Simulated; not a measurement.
# C₂H₄BN: geometry optimisation

Aim: relax C₂H₄BN at this level.

Computed with an electronic-structure code. Level: RKS B3LYP-D4/def2-SVPD.

## Step 1: The system as given

SMILES `C=C1BN1`, 8 atoms, charge 0, spin multiplicity 1.

Atoms are counted from 1 here; the program's logs count them from 0.

Bond lengths: C1–C2 1.341 Å, C1–H5 1.097 Å, C1–H6 1.100 Å, C2–B3 1.524 Å, C2–N4 1.422 Å, B3–N4 1.386 Å, B3–H7 1.197 Å, N4–H8 1.021 Å. Angles: C2–C1–H5 119.7°, C2–C1–H6 122.2°, H5–C1–H6 118.1°, C1–C2–B3 165.6°, C1–C2–N4 138.4°, B3–C2–N4 56.0°, C2–B3–N4 58.3°, C2–B3–H7 158.5°, N4–B3–H7 143.1°, C2–N4–B3 65.7°, C2–N4–H8 138.5°, B3–N4–H8 155.8°.

Coordinates:

```xyz
8
C2H4BN
C    -0.73423    1.27290   -0.16710
C     0.04172    0.18030   -0.11699
B     1.13908   -0.86041   -0.30113
N     0.04705   -1.09145    0.51984
H    -0.43482    2.12530   -0.79021
H    -1.67390    1.35033    0.39913
H     2.15217   -1.35105   -0.70813
H    -0.53705   -1.62591    1.16458
```

## Step 2: Relaxation

Input file input.yaml:

```yaml
crystal:
  periodic: [false, false, false]
  atoms:
    - { symbol: C, position_ang: [-0.734232, 1.272897, -0.167096] }
    - { symbol: C, position_ang: [0.041715, 0.180297, -0.116992] }
    - { symbol: B, position_ang: [1.139075, -0.860407, -0.301133] }
    - { symbol: "N", position_ang: [0.047047, -1.091451, 0.519837] }
    - { symbol: H, position_ang: [-0.434817, 2.125298, -0.790208] }
    - { symbol: H, position_ang: [-1.673902, 1.35033, 0.399133] }
    - { symbol: H, position_ang: [2.152169, -1.351051, -0.708126] }
    - { symbol: H, position_ang: [-0.537055, -1.625913, 1.164576] }
basis:
  gaussian: { orbitals: def2-SVPD }
hamiltonian:
  xc: { name: B3LYP }
  dispersion: d4
output:
  forces: true
relax:
  f_tol: 0.003
  max_steps: 120
```

Started as:

```console
dft run input.yaml --threads 1 --pin off --max-ram 2560MiB --backend cpu --events-out ev --progress --plain --runs-dir out
```

Standard output:

```text
Warning: RAYON_NUM_THREADS=1 ignored (pool sized by the plan → 1); use --threads N
The last accepted step is kept in <dir> (removed where the run ends without a failure and the disk answers)
Engine: dft, aarch64-unknown-linux-gnu
Functional definition: B3LYP
  parameter a0 = 0.2
  parameter ax = 0.72
  parameter ac = 0.81
  exchange = (1 - a0 - ax)*slater_x + ax*b88_x + a0*exact_x
  correlation = (1 - ac)*vwn_rpa_c + ac*lyp_c
928 factors; their error is unknown
mean field evaluation 1: about -4294.7171 eV, gradient 5.1e1 eV
mean field evaluation 2: about -4289.4407 eV, gradient 6.9e1 eV
mean field evaluation 4: about -4301.0825 eV, gradient 5.4e0 eV
mean field evaluation 8: about -4301.1520 eV, gradient 2.6e-1 eV
mean field evaluation 16: about -4301.1261 eV, gradient 1.4e-4 eV
mean field -4301.12612270 eV, -158.0634696011 hartree, gradient 2.2e-5 eV, S^2 0.000000; 0 other end points of the search recorded, 0 dependent functions left out
the calculation of the forces begins
reference -4301.12636629 eV, -158.0634785529 hartree; 14, 14 occupied and 98, 98 virtual orbitals, 928 factors
relax step   1: F+E_penalty+E_count = -4301.32008185 eV  Δ(F+E_penalty+E_count) = +0.000e0 eV  max|allowed force component| = 2.383e-1 eV/Å  Δτ_max = 0.0000 Å  (31 SCF iters, accepted)
these checks for a lower state are left out or cut short: starts, cluster_reference, orbital_swaps, neighbouring_geometries, increment
928 factors; their error is unknown
mean field -4301.13473049 eV, -158.0637859315 hartree, gradient 1.1e-5 eV, S^2 0.000000; 0 other end points of the search recorded, 0 dependent functions left out
the calculation of the forces begins
reference -4301.13497368 eV, -158.0637948689 hartree; 14, 14 occupied and 98, 98 virtual orbitals, 928 factors
relax step   2: F+E_penalty+E_count = -4301.32911732 eV  Δ(F+E_penalty+E_count) = -9.035e-3 eV  max|allowed force component| = 1.025e-1 eV/Å  Δτ_max = 0.0124 Å  (35 SCF iters, accepted)
these checks for a lower state are left out or cut short: starts, cluster_reference, orbital_swaps, neighbouring_geometries, increment
928 factors; their error is unknown
mean field evaluation 32: about -4301.1354 eV, gradient 1.1e-5 eV
mean field -4301.13541813 eV, -158.0638112018 hartree, gradient 1.1e-5 eV, S^2 0.000000; 0 other end points of the search recorded, 0 dependent functions left out
the calculation of the forces begins
reference -4301.13566120 eV, -158.0638201346 hartree; 14, 14 occupied and 98, 98 virtual orbitals, 928 factors
relax step   3: F+E_penalty+E_count = -4301.32996289 eV  Δ(F+E_penalty+E_count) = -8.456e-4 eV  max|allowed force component| = 2.380e-2 eV/Å  Δτ_max = 0.0047 Å  (34 SCF iters, accepted)
these checks for a lower state are left out or cut short: starts, cluster_reference, orbital_swaps, neighbouring_geometries, increment
928 factors; their error is unknown
mean field -4301.13539500 eV, -158.0638103520 hartree, gradient 1.1e-5 eV, S^2 0.000000; 0 other end points of the search recorded, 0 dependent functions left out
the calculation of the forces begins
reference -4301.13563804 eV, -158.0638192836 hartree; 14, 14 occupied and 98, 98 virtual orbitals, 928 factors
relax step   4: F+E_penalty+E_count = -4301.32996745 eV  Δ(F+E_penalty+E_count) = -4.556e-6 eV  max|allowed force component| = 3.295e-2 eV/Å  Δτ_max = 0.0030 Å  (34 SCF iters, accepted)
these checks for a lower state are left out or cut short: starts, cluster_reference, orbital_swaps, neighbouring_geometries, increment
928 factors; their error is unknown
mean field -4301.13522078 eV, -158.0638039496 hartree, gradient 1.1e-5 eV, S^2 0.000000; 0 other end points of the search recorded, 0 dependent functions left out
the calculation of the forces begins
reference -4301.13546382 eV, -158.0638128812 hartree; 14, 14 occupied and 98, 98 virtual orbitals, 928 factors
relax step   5: F+E_penalty+E_count = -4301.32978556 eV  Δ(F+E_penalty+E_count) = +1.819e-4 eV  max|allowed force component| = 4.135e-2 eV/Å  Δτ_max = 0.0092 Å  (34 SCF iters, rejected (line search))
these checks for a lower state are left out or cut short: starts, cluster_reference, orbital_swaps, neighbouring_geometries, increment
928 factors; their error is unknown
mean field -4301.13550547 eV, -158.0638144117 hartree, gradient 1.1e-5 eV, S^2 0.000000; 0 other end points of the search recorded, 0 dependent functions left out
the calculation of the forces begins
reference -4301.13574850 eV, -158.0638233430 hartree; 14, 14 occupied and 98, 98 virtual orbitals, 928 factors
relax step   6: F+E_penalty+E_count = -4301.33005308 eV  Δ(F+E_penalty+E_count) = -8.563e-5 eV  max|allowed force component| = 3.114e-3 eV/Å  Δτ_max = 0.0030 Å  (35 SCF iters, accepted)
these checks for a lower state are left out or cut short: starts, cluster_reference, orbital_swaps, neighbouring_geometries, increment
928 factors; their error is unknown
mean field -4301.13550640 eV, -158.0638144459 hartree, gradient 5.6e-5 eV, S^2 0.000000; 0 other end points of the search recorded, 0 dependent functions left out
the calculation of the forces begins
reference -4301.13574944 eV, -158.0638233773 hartree; 14, 14 occupied and 98, 98 virtual orbitals, 928 factors
relax step   7: F+E_penalty+E_count = -4301.33005351 eV  Δ(F+E_penalty+E_count) = -4.353e-7 eV  max|allowed force component| = 3.967e-4 eV/Å  Δτ_max = 0.0003 Å  (21 SCF iters, accepted)
928 factors; their error is unknown
mean field evaluation 64: about -4301.1541 eV, gradient 1.6e0 eV
mean field -4301.13550640 eV, -158.0638144459 hartree, gradient 5.6e-5 eV, S^2 0.000000; 1 other end points of the search recorded, 0 dependent functions left out
the calculation of the forces begins
reference -4301.13574944 eV, -158.0638233773 hartree; 14, 14 occupied and 98, 98 virtual orbitals, 928 factors
Total energy: -4301.33029655 eV, -158.0709728517 hartree
Atom 0 at    -0.729981     1.266374    -0.166922 Å, force    -0.000174    -0.000397     0.000110 eV/Å
Atom 1 at     0.041713     0.180344    -0.117709 Å, force     0.000170     0.000082     0.000139 eV/Å
Atom 2 at     1.133250    -0.860719    -0.297413 Å, force     0.000179    -0.000095     0.000007 eV/Å
Atom 3 at     0.046953    -1.085356     0.516315 Å, force    -0.000174     0.000035    -0.000185 eV/Å
Atom 4 at    -0.435120     2.114613    -0.784155 Å, force     0.000035    -0.000013    -0.000184 eV/Å
Atom 5 at    -1.662198     1.340607     0.396761 Å, force     0.000024     0.000234     0.000126 eV/Å
Atom 6 at     2.138950    -1.342309    -0.703545 Å, force    -0.000031     0.000118     0.000013 eV/Å
Atom 7 at    -0.533567    -1.613555     1.156659 Å, force    -0.000029     0.000036    -0.000027 eV/Å
Dipole moment:    -0.036541    -0.330497     0.189977 e Å
```

Wall time 29 s (1 thread of Arm Neoverse V2, shared host); peak memory 0.19 GiB.

The steps of the relaxation:

```
step  energy from step 1 (eV)  largest force component (eV/Å)
   1                   0.0000                          0.2383
   2                  -0.0090                          0.1025
   3                  -0.0099                          0.0238
   4                  -0.0099                          0.0330
   5                  -0.0097                          0.0414
   6                  -0.0100                          0.0031
   7                  -0.0100                          0.0004
```

Bonds that changed most:

```
 bond  before (Å)  after (Å)  change (Å)
B3–H7       1.197      1.187      -0.010
B3–N4       1.386      1.376      -0.010
N4–H8       1.021      1.013      -0.008
C1–H6       1.100      1.092      -0.008
C1–C2       1.341      1.333      -0.008
C1–H5       1.097      1.090      -0.008
C2–N4       1.422      1.416      -0.007
C2–B3       1.524      1.519      -0.004
```

## Step 3: Results

```
             quantity      value
        energy gained  0.0100 eV
root mean square move    0.011 Å
        dipole moment     1.84 D
```

What this shows: Bond lengths: C1–C2 1.333 Å, C1–H5 1.090 Å, C1–H6 1.092 Å, C2–B3 1.519 Å, C2–N4 1.416 Å, B3–N4 1.376 Å, B3–H7 1.187 Å, N4–H8 1.013 Å. Angles: C2–C1–H5 119.9°, C2–C1–H6 122.0°, H5–C1–H6 118.1°, C1–C2–B3 165.9°, C1–C2–N4 138.3°, B3–C2–N4 55.8°, C2–B3–N4 58.3°, C2–B3–H7 158.1°, N4–B3–H7 143.6°, C2–N4–B3 65.9°, C2–N4–H8 138.4°, B3–N4–H8 155.7°. No frequencies were computed here.
